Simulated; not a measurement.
# 4 H2O + 1 HCOOH in a periodic box: molecular dynamics, part 2 of 3

Purpose: to see how the packed molecules move, order and perhaps react. The start is relaxed first. Runs: 300 steps of 0.75 fs under a Langevin thermostat at 500 K; 200 steps of 2 fs under a Langevin thermostat and barostat at 500 K and 0 GPa. The molecules were packed at random to 1.072 g/cm³.

DFT LDA, plane waves, PAW, scalar-relativistic, no spin polarisation.

**7. Frames from the trajectory**

Extended XYZ, with forces in eV/Å:

```xyz
17
Lattice="5.677 0.000 0.000 0.000 5.677 0.000 0.000 0.000 5.677" Properties=species:S:1:pos:R:3:forces:R:3 pbc="T T T" time_fs=37.5 T=311 dE=0.9972
O     1.103    2.080    4.308   -1.390    0.700   -0.584
H     0.450    2.754    3.829   -0.053   -0.803    0.107
H     1.985    2.385    4.084    1.267    0.581    0.336
O     4.742    3.479    3.213    0.099   -1.072    0.066
H     4.860    4.434    3.275    0.005    0.633   -0.437
H     4.788    3.236    2.245    0.597    0.545    0.384
O     3.237    2.015    0.459    1.980   -0.505    0.819
H     4.143    1.794    0.900   -1.164   -0.411   -1.086
H     3.024    2.795    0.979   -0.707    0.726    0.200
O     0.298    3.615    0.751    0.053   -1.401   -2.386
H    -0.289    4.051    0.081    0.268    0.096    0.782
H     0.661    2.870    0.093   -0.466    1.088    1.569
O     1.640    0.228    2.722    1.029    0.356    0.183
C     1.074    0.362    1.535    1.556   -0.337    1.703
O    -0.062    0.727    1.504   -2.159    0.851   -1.362
H     1.283    0.989    3.487   -0.174   -1.209   -1.143
H     1.763    0.127    0.634   -0.742    0.164    0.851
17
Lattice="5.677 0.000 0.000 0.000 5.677 0.000 0.000 0.000 5.677" Properties=species:S:1:pos:R:3:forces:R:3 pbc="T T T" time_fs=75.0 T=402 dE=0.8646
O     1.125    2.107    4.163   -1.215   -0.854   -0.687
H     0.484    2.723    3.689    0.073   -0.108    0.446
H     1.978    2.534    4.278    0.996    0.350    0.227
O     4.601    3.559    3.178    0.236   -0.613   -0.376
H     4.068    4.369    3.197    0.018    0.243    0.057
H     4.979    3.518    2.257    0.112    0.277   -0.320
O     3.289    2.108    0.536    0.239   -0.744   -0.106
H     4.045    1.453    0.509   -0.505    0.477   -0.194
H     3.490    2.469    1.419   -0.267    0.343    0.155
O     0.223    3.517    0.737    0.388   -1.697    0.272
H     0.380    4.241    0.117    0.056   -0.471   -0.366
H     0.557    2.610    0.381   -0.639    2.175    0.096
O     1.542    0.064    2.511   -0.655    1.873    1.572
C     0.864    0.376    1.443    0.565   -0.889   -0.196
O    -0.245    0.864    1.366    0.300    0.115    0.519
H     1.250    0.805    3.362    0.453   -0.731   -1.355
H     1.434    0.042    0.512   -0.155    0.254    0.257
17
Lattice="5.677 0.000 0.000 0.000 5.677 0.000 0.000 0.000 5.677" Properties=species:S:1:pos:R:3:forces:R:3 pbc="T T T" time_fs=112.5 T=417 dE=0.9540
O     1.087    2.112    3.956   -1.079    0.939   -0.128
H     0.303    2.847    3.769    1.751   -1.577    0.469
H     1.786    2.234    4.651   -0.540    0.861    0.234
O     4.680    3.710    2.868    0.664   -0.949    0.214
H     4.096    4.383    3.208   -0.491    0.828    0.249
H     5.175    4.036    2.048   -0.271   -0.095    0.289
O     3.237    2.266    0.379   -1.052    0.450   -1.919
H     3.797    1.491    0.440    0.809   -0.502    0.719
H     3.148    2.716    1.216    0.211    0.004    1.153
O     0.175    3.590    0.677   -0.332   -1.294    0.166
H    -0.671    3.779    0.175    0.800   -0.949    0.491
H     0.131    2.646    1.118   -0.418    1.408   -1.399
O     1.648    0.219    2.577    0.915   -0.575    0.555
C     0.922    0.249    1.523    0.326   -0.010    0.116
O    -0.164    0.814    1.448   -0.044    0.343   -0.464
H     1.383    0.941    3.401   -0.768    0.367   -1.321
H     1.372   -0.388    0.671   -0.480    0.752    0.577
17
Lattice="5.677 0.000 0.000 0.000 5.677 0.000 0.000 0.000 5.677" Properties=species:S:1:pos:R:3:forces:R:3 pbc="T T T" time_fs=150.0 T=456 dE=0.5329
O     0.930    2.421    3.821    1.746   -0.792    1.601
H     0.146    2.826    3.430   -1.784    0.733   -1.456
H     0.757    2.638    4.801    0.198   -0.167    0.133
O     4.642    3.674    2.885    0.920   -0.632   -0.850
H     3.984    4.009    3.466   -1.209    0.838    0.792
H     4.919    4.342    2.226   -0.189    0.024    0.108
O     3.079    2.169    0.340   -0.808    0.861   -0.432
H     3.564    1.462    0.797   -0.068   -0.023    0.644
H     2.382    2.587    0.914    0.995   -0.787   -0.195
O    -0.033    3.303    0.496   -1.383    0.220   -1.215
H    -0.995    3.432    0.169    1.378   -0.225    0.423
H    -0.193    2.420    0.951    0.333   -0.111    0.306
O     1.776    0.479    2.596   -0.008    0.192    0.136
C     1.011    0.372    1.601   -0.511   -1.420   -0.336
O    -0.095    0.921    1.453   -0.140    0.351    0.008
H     1.263    1.407    3.423    0.154    0.237   -0.415
H     1.221   -0.445    0.795    0.379    0.702    0.746
17
Lattice="5.677 0.000 0.000 0.000 5.677 0.000 0.000 0.000 5.677" Properties=species:S:1:pos:R:3:forces:R:3 pbc="T T T" time_fs=187.5 T=667 dE=0.5619
O     1.005    2.752    3.647    0.281   -0.908   -1.087
H     0.129    2.553    3.235   -0.480    0.661   -0.611
H     0.624    2.919    4.615    0.325   -0.061    1.031
O     4.268    3.462    2.965   -1.224   -0.150    1.086
H     3.554    3.778    3.580    0.588   -0.475   -0.407
H     4.255    4.132    2.286    0.347    0.697   -0.922
O     2.887    1.943    0.279    0.198    0.823    0.992
H     3.429    1.392    0.885    0.142   -0.303   -0.282
H     2.493    2.507    1.007    0.187   -0.346   -0.910
O    -0.072    3.086    0.176    0.057   -1.264   -0.111
H    -0.993    2.804   -0.088    0.102    0.344    0.264
H     0.214    2.190    0.693   -0.700    1.159   -0.252
O     2.043    0.793    2.511    0.148    0.004    0.565
C     1.142    0.337    1.762   -0.407   -0.449    0.285
O     0.086    0.952    1.498    0.247   -0.477   -0.359
H     1.542    1.857    3.194    0.387   -0.041    0.528
H     1.285   -0.743    1.371   -0.199    0.789    0.191
17
Lattice="5.677 0.000 0.000 0.000 5.677 0.000 0.000 0.000 5.677" Properties=species:S:1:pos:R:3:forces:R:3 pbc="T T T" time_fs=225.0 T=426 dE=0.4301
O     1.200    2.895    3.696   -0.323    0.320   -1.240
H     0.688    3.414    3.020    0.205   -0.289    0.287
H     0.428    2.837    4.568    0.364   -0.234    0.606
O     3.908    3.489    2.865   -0.033   -0.805    0.001
H     3.278    2.921    3.377    0.286    0.409   -0.225
H     3.767    4.370    3.231   -0.192    0.565   -0.037
O     3.077    1.908    0.299    1.156   -1.579   -0.880
H     3.367    0.970   -0.021   -0.707    2.018    1.216
H     3.388    2.052    1.237   -0.349   -0.495   -0.531
O    -0.220    2.890   -0.071   -1.329   -0.614   -0.339
H    -1.202    2.586   -0.237    0.560    0.664    0.315
H     0.039    2.150    0.558    0.631   -0.074    0.251
O     2.260    0.936    2.709   -1.474   -1.028   -0.440
C     1.335    0.265    2.085   -0.243    1.114    0.012
O     0.342    0.755    1.500    1.279   -0.657    0.623
H     1.584    2.006    3.124    0.144    0.080    0.623
H     1.455   -0.877    2.145    0.025    0.606   -0.240
```

On run 1: Against a set 500 K the second half averages 490 K with a spread of 90 K (in equilibrium 17 atoms would scatter by about 99 K, over a far longer run). Bonds change: the first event comes at 153.8 fs (O1–H16 forms). Over the second half H atoms stand 1.0 Å (root mean square) from where they began, and the farthest move is 2.2 Å.

[end of part 2 of 3]

Cost: 3 timed runs behind this (inputs of 17 atoms; 1 unconverged or failed) lasted 11 s to 3.4 min of wall time each, on one thread (processor not recorded). Among them: LDA relaxation, 11 s; LDA dynamics run, 2.3 min. Launch command: `dft run input.yaml --threads 1 --pin off --max-ram 3072MiB --backend cpu --events-out ev --progress --plain --runs-dir out`. This isn't a like-for-like benchmark. The program was a development build.
